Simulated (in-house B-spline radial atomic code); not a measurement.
# Db⁷⁷⁺: convergence of RPA and G0W0 with the partial waves of the empty states

Question: how well does an (l+1/2)^-4 tail repair a low cut on the partial waves for Db⁷⁷⁺ (r2SCAN start)?

Program: an in-house B-spline radial atomic code, version 1. Level of theory: RPA, second order, AC-SOSEX and G0W0 (contour deformation) on a scalar-relativistic mean field, all electrons; no spin-orbit coupling, Breit or QED terms, no two-electron picture change. These are calculated values, not measurements, unless marked.

## 1. The system

```
element        : dubnium (Z = 105)
charge         : +77
electrons      : 28
configuration  : [Ar] 3d10
Hamiltonian    : scalar-relativistic (spin-free one-electron X2C), finite nucleus
values of lmax : 4, 5, 6, 7, 8, 9, 10, 11
```

Outer shells as boxes (Hund's rule):

Db77+
```
[Ar] core
3d [↑↓][↑↓][↑↓][↑↓][↑↓]
```

## 2. Run with lmax = 4

Settings, as recorded:

```ini
Z = 105
electrons = 28.0
configuration = [Ar] 3d10
hamiltonian = x2c
method = r2scan
lmax = 4
rms_radius = 5.959947587995139
spin_polarised = False
box_radius = 1.52
intervals = 58
```

On the command line:

```console
$ python run_gw.py task.json out
```

One command runs all members of the session, one after another, from task.json.

From the run's result record (rounded, not every field):

```text
{
  "status": "converged",
  "energies [hartree]": {
    "mean_field": -33507.498,
    "exx_total": -33501.56974,
    "exchange": -400.5433983,
    "rpa": -2.6687792,
    "rpa_summed": -2.3421907,
    "direct_second_order": -2.7337603,
    "second_order_exchange": 0.79977252,
    "sosex": 0.78967868
  },
  "rpa_by_multipole [hartree]": [-0.740283, -0.943802, -0.403378, -0.181776, -0.0560739, -0.0151211, -0.00175656],
  "polarisability [bohr^3: independent particles, RPA]": [0.000373947, 0.000354796],
  "gap [hartree]": 134.6997,
  "levels [hartree]": [
    {"name": "3d", "occ": 1, "e": -384.9946, "sx": -14.73755, "vxc": -11.00705, "sc": 0.1104361, "z": 0.9987535, "qp": -388.6282, "tail": -0.01352506},
    {"name": "3p", "occ": 1, "e": -433.8213, "sx": -16.42051, "vxc": -11.76282, "sc": 0.242041, "z": 0.9983878, "qp": -438.2504, "tail": -0.01339209},
    {"name": "3s", "occ": 1, "e": -500.1581, "sx": -19.31967, "vxc": -13.62151, "sc": 0.4118167, "z": 0.9968183, "qp": -505.4343, "tail": 0.01013447},
    {"name": "2p", "occ": 1, "e": -1131.632, "sx": -34.52614, "vxc": -24.11483, "sc": 1.087606, "z": 0.9797903, "qp": -1140.971, "tail": -0.01573508},
    {"name": "4s", "occ": 0, "e": -250.2949, "sx": -2.572017, "vxc": -4.070185, "sc": -0.08947097, "z": 0.999626, "qp": -248.897, "tail": -0.01079574}
  ]
}
```

Run time: 0.6 s. Hardware: 1 thread, shared host.

In the record, exx_total is the Hartree-Fock functional on the start's orbitals, rpa_summed the RPA energy up to lmax and rpa the same with the tail beyond it, gap the smallest same-spin excitation energy of the start. For a level, e is the start's value, sx and sc the exchange and correlation self-energies, vxc the start's own term, z the quasi-particle weight, and qp = e + sx − vxc + sc + tail. Deeper levels of weight under 0.85 meet poles of the self-energy and are not shown.

G0W0 moves 3d down by 98.9 eV, to -10575.11 eV.

The largest part of the RPA energy comes from multipole 1 (40 % of the sum).

## 3. Run with lmax = 5

The settings differ from step 2 so:

```diff
@@ -5,3 +5,3 @@
 method = r2scan
-lmax = 4
+lmax = 5
 rms_radius = 5.959947587995139
```

From the record:

```text
{
  "status": "converged",
  "energies [hartree]": {
    "mean_field": -33507.498,
    "exx_total": -33501.56974,
    "exchange": -400.5433983,
    "rpa": -2.6974299,
    "rpa_summed": -2.4906416,
    "direct_second_order": -2.761311,
    "second_order_exchange": 0.8288833,
    "sosex": 0.8186854
  },
  "rpa_by_multipole [hartree]": [-0.740283, -0.943802, -0.403378, -0.259648, -0.0980534, -0.0378972, -0.00670902, -0.000871131],
  "polarisability [bohr^3: independent particles, RPA]": [0.000373947, 0.000354796],
  "gap [hartree]": 134.6997,
  "levels [hartree]": [
    {"name": "3d", "occ": 1, "e": -384.9946, "sx": -14.73755, "vxc": -11.00705, "sc": 0.09847012, "z": 0.9987431, "qp": -388.6433, "tail": -0.01666807},
    {"name": "3p", "occ": 1, "e": -433.8213, "sx": -16.42051, "vxc": -11.76282, "sc": 0.2337576, "z": 0.9983782, "qp": -438.2568, "tail": -0.01153834},
    {"name": "3s", "occ": 1, "e": -500.1581, "sx": -19.31967, "vxc": -13.62151, "sc": 0.3993468, "z": 0.9968096, "qp": -505.4743, "tail": -0.0173698},
    {"name": "2p", "occ": 1, "e": -1131.632, "sx": -34.52614, "vxc": -24.11483, "sc": 1.081273, "z": 0.9797274, "qp": -1140.971, "tail": -0.008821383},
    {"name": "4s", "occ": 0, "e": -250.2949, "sx": -2.572017, "vxc": -4.070185, "sc": -0.09348268, "z": 0.9996221, "qp": -248.8958, "tail": -0.005588191}
  ]
}
```

It took 0.6 s on 1 thread, shared host.

Highest level 3d: -10476.24 eV in the start, -10575.52 eV after G0W0, weight 1.00.

## 4. Run with lmax = 6

The settings differ from step 3 so:

```diff
@@ -5,3 +5,3 @@
 method = r2scan
-lmax = 5
+lmax = 6
 rms_radius = 5.959947587995139
```

From the record:

```text
{
  "status": "converged",
  "energies [hartree]": {
    "mean_field": -33507.498,
    "exx_total": -33501.56974,
    "exchange": -400.5433983,
    "rpa": -2.6901161,
    "rpa_summed": -2.5640493,
    "direct_second_order": -2.7532535,
    "second_order_exchange": 0.83240034,
    "sosex": 0.82226362
  },
  "rpa_by_multipole [hartree]": [-0.740283, -0.943802, -0.403378, -0.259648, -0.134417, -0.0603479, -0.018111, -0.00357056, -0.000492005],
  "polarisability [bohr^3: independent particles, RPA]": [0.000373947, 0.000354796],
  "gap [hartree]": 134.6997,
  "levels [hartree]": [
    {"name": "3d", "occ": 1, "e": -384.9946, "sx": -14.73755, "vxc": -11.00705, "sc": 0.09225587, "z": 0.9987399, "qp": -388.6435, "tail": -0.010672},
    {"name": "3p", "occ": 1, "e": -433.8213, "sx": -16.42051, "vxc": -11.76282, "sc": 0.2277247, "z": 0.9983755, "qp": -438.2617, "tail": -0.01036057},
    {"name": "3s", "occ": 1, "e": -500.1581, "sx": -19.31967, "vxc": -13.62151, "sc": 0.3938565, "z": 0.9968069, "qp": -505.4718, "tail": -0.00942848},
    {"name": "2p", "occ": 1, "e": -1131.632, "sx": -34.52614, "vxc": -24.11483, "sc": 1.077709, "z": 0.9797118, "qp": -1140.972, "tail": -0.006120489},
    {"name": "4s", "occ": 0, "e": -250.2949, "sx": -2.572017, "vxc": -4.070185, "sc": -0.0951961, "z": 0.999621, "qp": -248.8949, "tail": -0.002942539}
  ]
}
```

Wall time 0.7 s (1 thread, shared host).

The 3d level moves from -10476.24 to -10575.53 eV (weight 1.00).

## 5. Run with lmax = 7

The settings differ from step 4 so:

```diff
@@ -5,3 +5,3 @@
 method = r2scan
-lmax = 6
+lmax = 7
 rms_radius = 5.959947587995139
```

From the record:

```text
{
  "status": "converged",
  "energies [hartree]": {
    "mean_field": -33507.498,
    "exx_total": -33501.56974,
    "exchange": -400.5433983,
    "rpa": -2.6847763,
    "rpa_summed": -2.6037094,
    "direct_second_order": -2.7476946,
    "second_order_exchange": 0.83227295,
    "sosex": 0.82215559
  },
  "rpa_by_multipole [hartree]": [-0.740283, -0.943802, -0.403378, -0.259648, -0.134417, -0.0799525, -0.0298712, -0.00995448, -0.00210172, -0.00030157],
  "polarisability [bohr^3: independent particles, RPA]": [0.000373947, 0.000354796],
  "gap [hartree]": 134.6997,
  "levels [hartree]": [
    {"name": "3d", "occ": 1, "e": -384.9946, "sx": -14.73755, "vxc": -11.00705, "sc": 0.08836441, "z": 0.9987386, "qp": -388.6447, "tail": -0.007954295},
    {"name": "3p", "occ": 1, "e": -433.8213, "sx": -16.42051, "vxc": -11.76282, "sc": 0.2246813, "z": 0.9983745, "qp": -438.2606, "tail": -0.006220816},
    {"name": "3s", "occ": 1, "e": -500.1581, "sx": -19.31967, "vxc": -13.62151, "sc": 0.3910311, "z": 0.9968058, "qp": -505.471, "tail": -0.005774887},
    {"name": "2p", "occ": 1, "e": -1131.632, "sx": -34.52614, "vxc": -24.11483, "sc": 1.075809, "z": 0.9797035, "qp": -1140.971, "tail": -0.003883694},
    {"name": "4s", "occ": 0, "e": -250.2949, "sx": -2.572017, "vxc": -4.070185, "sc": -0.09606091, "z": 0.9996206, "qp": -248.8946, "tail": -0.001767698}
  ]
}
```

Run time: 0.8 s. Hardware: 1 thread, shared host.

G0W0 moves 3d down by 99.3 eV, to -10575.56 eV.

## 6. Run with lmax = 8

The settings differ from step 5 so:

```diff
@@ -5,3 +5,3 @@
 method = r2scan
-lmax = 7
+lmax = 8
 rms_radius = 5.959947587995139
```

From the record:

```text
{
  "status": "converged",
  "energies [hartree]": {
    "mean_field": -33507.498,
    "exx_total": -33501.56974,
    "exchange": -400.5433983,
    "rpa": -2.6782093,
    "rpa_summed": -2.6258014,
    "direct_second_order": -2.7410154,
    "second_order_exchange": 0.82992768,
    "sosex": 0.81983449
  },
  "rpa_by_multipole [hartree]": [-0.740283, -0.943802, -0.403378, -0.259648, -0.134417, -0.0799525, -0.0401146, -0.0167382, -0.00594755, -0.00132472, -0.000195869],
  "polarisability [bohr^3: independent particles, RPA]": [0.000373947, 0.000354796],
  "gap [hartree]": 134.6997,
  "levels [hartree]": [
    {"name": "3d", "occ": 1, "e": -384.9946, "sx": -14.73755, "vxc": -11.00705, "sc": 0.08626067, "z": 0.9987381, "qp": -388.6438, "tail": -0.004990596},
    {"name": "3p", "occ": 1, "e": -433.8213, "sx": -16.42051, "vxc": -11.76282, "sc": 0.2229711, "z": 0.998374, "qp": -438.2601, "tail": -0.004056953},
    {"name": "3s", "occ": 1, "e": -500.1581, "sx": -19.31967, "vxc": -13.62151, "sc": 0.3894208, "z": 0.9968053, "qp": -505.4707, "tail": -0.003819733},
    {"name": "2p", "occ": 1, "e": -1131.632, "sx": -34.52614, "vxc": -24.11483, "sc": 1.074689, "z": 0.9796987, "qp": -1140.971, "tail": -0.002655461},
    {"name": "4s", "occ": 0, "e": -250.2949, "sx": -2.572017, "vxc": -4.070185, "sc": -0.09654712, "z": 0.9996204, "qp": -248.8944, "tail": -0.001153411}
  ]
}
```

Wall time 0.8 s (1 thread, shared host).

G0W0 moves 3d down by 99.3 eV, to -10575.54 eV.

## 7. Run with lmax = 9

The settings differ from step 6 so:

```diff
@@ -5,3 +5,3 @@
 method = r2scan
-lmax = 8
+lmax = 9
 rms_radius = 5.959947587995139
```

From the record:

```text
{
  "status": "converged",
  "energies [hartree]": {
    "mean_field": -33507.498,
    "exx_total": -33501.56974,
    "exchange": -400.5433983,
    "rpa": -2.6751386,
    "rpa_summed": -2.6391303,
    "direct_second_order": -2.7379141,
    "second_order_exchange": 0.82880787,
    "sosex": 0.81872141
  },
  "rpa_by_multipole [hartree]": [-0.740283, -0.943802, -0.403378, -0.259648, -0.134417, -0.0799525, -0.0401146, -0.0226141, -0.010144, -0.0037661, -0.000878159, -0.000132915],
  "polarisability [bohr^3: independent particles, RPA]": [0.000373947, 0.000354796],
  "gap [hartree]": 134.6997,
  "levels [hartree]": [
    {"name": "3d", "occ": 1, "e": -384.9946, "sx": -14.73755, "vxc": -11.00705, "sc": 0.08501918, "z": 0.9987379, "qp": -388.6434, "tail": -0.003353909},
    {"name": "3p", "occ": 1, "e": -433.8213, "sx": -16.42051, "vxc": -11.76282, "sc": 0.2219345, "z": 0.9983738, "qp": -438.2599, "tail": -0.002800591},
    {"name": "3s", "occ": 1, "e": -500.1581, "sx": -19.31967, "vxc": -13.62151, "sc": 0.3884343, "z": 0.996805, "qp": -505.4705, "tail": -0.002664474},
    {"name": "2p", "occ": 1, "e": -1131.632, "sx": -34.52614, "vxc": -24.11483, "sc": 1.073982, "z": 0.9796956, "qp": -1140.971, "tail": -0.001911013},
    {"name": "4s", "occ": 0, "e": -250.2949, "sx": -2.572017, "vxc": -4.070185, "sc": -0.09684197, "z": 0.9996203, "qp": -248.8944, "tail": -0.000796551}
  ]
}
```

Wall time 0.9 s (1 thread, shared host).

The 3d level moves from -10476.24 to -10575.53 eV (weight 1.00).

## 8. Run with lmax = 10

The settings differ from step 7 so:

```diff
@@ -5,3 +5,3 @@
 method = r2scan
-lmax = 9
+lmax = 10
 rms_radius = 5.959947587995139
```

From the record:

```text
{
  "status": "converged",
  "energies [hartree]": {
    "mean_field": -33507.498,
    "exx_total": -33501.56974,
    "exchange": -400.5433983,
    "rpa": -2.673506,
    "rpa_summed": -2.647657,
    "direct_second_order": -2.736271,
    "second_order_exchange": 0.82819098,
    "sosex": 0.81810687
  },
  "rpa_by_multipole [hartree]": [-0.740283, -0.943802, -0.403378, -0.259648, -0.134417, -0.0799525, -0.0401146, -0.0226141, -0.0137548, -0.00650245, -0.00249211, -0.000605076, -9.33805e-05],
  "polarisability [bohr^3: independent particles, RPA]": [0.000373947, 0.000354796],
  "gap [hartree]": 134.6997,
  "levels [hartree]": [
    {"name": "3d", "occ": 1, "e": -384.9946, "sx": -14.73755, "vxc": -11.00705, "sc": 0.08423776, "z": 0.9987378, "qp": -388.6432, "tail": -0.002368881},
    {"name": "3p", "occ": 1, "e": -433.8213, "sx": -16.42051, "vxc": -11.76282, "sc": 0.2212694, "z": 0.9983737, "qp": -438.2598, "tail": -0.002016157},
    {"name": "3s", "occ": 1, "e": -500.1581, "sx": -19.31967, "vxc": -13.62151, "sc": 0.3877962, "z": 0.9968049, "qp": -505.4704, "tail": -0.001934103},
    {"name": "2p", "occ": 1, "e": -1131.632, "sx": -34.52614, "vxc": -24.11483, "sc": 1.073512, "z": 0.9796936, "qp": -1140.971, "tail": -0.001426472},
    {"name": "4s", "occ": 0, "e": -250.2949, "sx": -2.572017, "vxc": -4.070185, "sc": -0.09703124, "z": 0.9996203, "qp": -248.8943, "tail": -0.0005737814}
  ]
}
```

Run time: 1 s. Hardware: 1 thread, shared host.

Highest level 3d: -10476.24 eV in the start, -10575.52 eV after G0W0, weight 1.00.

## 9. Run with lmax = 11

The settings differ from step 8 so:

```diff
@@ -5,3 +5,3 @@
 method = r2scan
-lmax = 10
+lmax = 11
 rms_radius = 5.959947587995139
```

From the record:

```text
{
  "status": "converged",
  "energies [hartree]": {
    "mean_field": -33507.498,
    "exx_total": -33501.56974,
    "exchange": -400.5433983,
    "rpa": -2.6725476,
    "rpa_summed": -2.6533631,
    "direct_second_order": -2.7353086,
    "second_order_exchange": 0.8278152,
    "sosex": 0.81773203
  },
  "rpa_by_multipole [hartree]": [-0.740283, -0.943802, -0.403378, -0.259648, -0.134417, -0.0799525, -0.0401146, -0.0226141, -0.0137548, -0.00884174, -0.00435009, -0.00170909, -0.000430712, -6.74758e-05],
  "polarisability [bohr^3: independent particles, RPA]": [0.000373947, 0.000354796],
  "gap [hartree]": 134.6997,
  "levels [hartree]": [
    {"name": "3d", "occ": 1, "e": -384.9946, "sx": -14.73755, "vxc": -11.00705, "sc": 0.08372105, "z": 0.9987377, "qp": -388.6431, "tail": -0.001737246},
    {"name": "3p", "occ": 1, "e": -433.8213, "sx": -16.42051, "vxc": -11.76282, "sc": 0.2208236, "z": 0.9983737, "qp": -438.2597, "tail": -0.001498862},
    {"name": "3s", "occ": 1, "e": -500.1581, "sx": -19.31967, "vxc": -13.62151, "sc": 0.3873652, "z": 0.9968048, "qp": -505.4704, "tail": -0.00144827},
    {"name": "2p", "occ": 1, "e": -1131.632, "sx": -34.52614, "vxc": -24.11483, "sc": 1.073186, "z": 0.9796922, "qp": -1140.971, "tail": -0.001093852},
    {"name": "4s", "occ": 0, "e": -250.2949, "sx": -2.572017, "vxc": -4.070185, "sc": -0.09715826, "z": 0.9996202, "qp": -248.8943, "tail": -0.00042706}
  ]
}
```

It took 1.1 s on 1 thread, shared host.

Highest level 3d: -10476.24 eV in the start, -10575.52 eV after G0W0, weight 1.00.

## 10. All runs in one table

| lmax | level | mean field (eV) | G0W0 (eV) | weight | RPA (hartree) | RPA to lmax (hartree) | α, direct RPA (bohr³) | time | miss (eV) |
| --- | --- | --- | --- | --- | --- | --- | --- | --- | --- |
| 4 | 3d | -10476.24 | -10575.11 | 0.999 | -2.66878 | -2.34219 | 0.0003548 | 0.6 s | +155 |
| 5 | 3d | -10476.24 | -10575.52 | 0.999 | -2.69743 | -2.49064 | 0.0003548 | 0.6 s | +156 |
| 6 | 3d | -10476.24 | -10575.53 | 0.999 | -2.69012 | -2.56405 | 0.0003548 | 0.7 s | +156 |
| 7 | 3d | -10476.24 | -10575.56 | 0.999 | -2.68478 | -2.60371 | 0.0003548 | 0.8 s | +156 |
| 8 | 3d | -10476.24 | -10575.54 | 0.999 | -2.67821 | -2.62580 | 0.0003548 | 0.8 s | +156 |
| 9 | 3d | -10476.24 | -10575.53 | 0.999 | -2.67514 | -2.63913 | 0.0003548 | 0.9 s | +156 |
| 10 | 3d | -10476.24 | -10575.52 | 0.999 | -2.67351 | -2.64766 | 0.0003548 | 1 s | +156 |
| 11 | 3d | -10476.24 | -10575.52 | 0.999 | -2.67255 | -2.65336 | 0.0003548 | 1.1 s | +156 |

The miss is the G0W0 removal energy (the level with its sign changed) less the tabulated theoretical ionisation energy, 10420 ± 120 eV. Times are single runs on a shared host.

## 11. Outcome

| quantity | value |
| --- | --- |
| highest level, mean field (range over the runs) | -10476.24 eV |
| highest level, G0W0 (range over the runs) | -10575.56 to -10575.11 eV |
| RPA correlation energy | -2.697 to -2.669 hartree |
| RPA+SOSEX | -1.8791 to -1.8548 hartree |
| tabulated theoretical ionisation energy (3d shell) | 10420 ± 120 eV (NIST Atomic Spectra Database, ionization energies) |
| G0W0 removal energy less that value | +155 to +156 eV |

In words: At lmax = 4 the plain sum holds 87.6 % of the last extrapolated value, at lmax = 11 it holds 99.3 %. With the tail added, the runs differ from the last by up to 0.9 %, and from lmax = 7 on all values lie within 0.5 % of the last; the plain sum reaches 99 % at lmax = 10. The extrapolated value still moves by 0.96 millihartree in the last step. The G0W0 level varies by 0.45 eV over the range. At the highest cut G0W0 misses the tabulated theoretical ionisation energy, 10420 ± 120 eV, by +156 eV (+1.5 %). The tabulated value's own uncertainty covers most of the miss, so the miss is not established. Spin-orbit coupling, which splits the 3d shell strongly in so heavy an element, is left out.
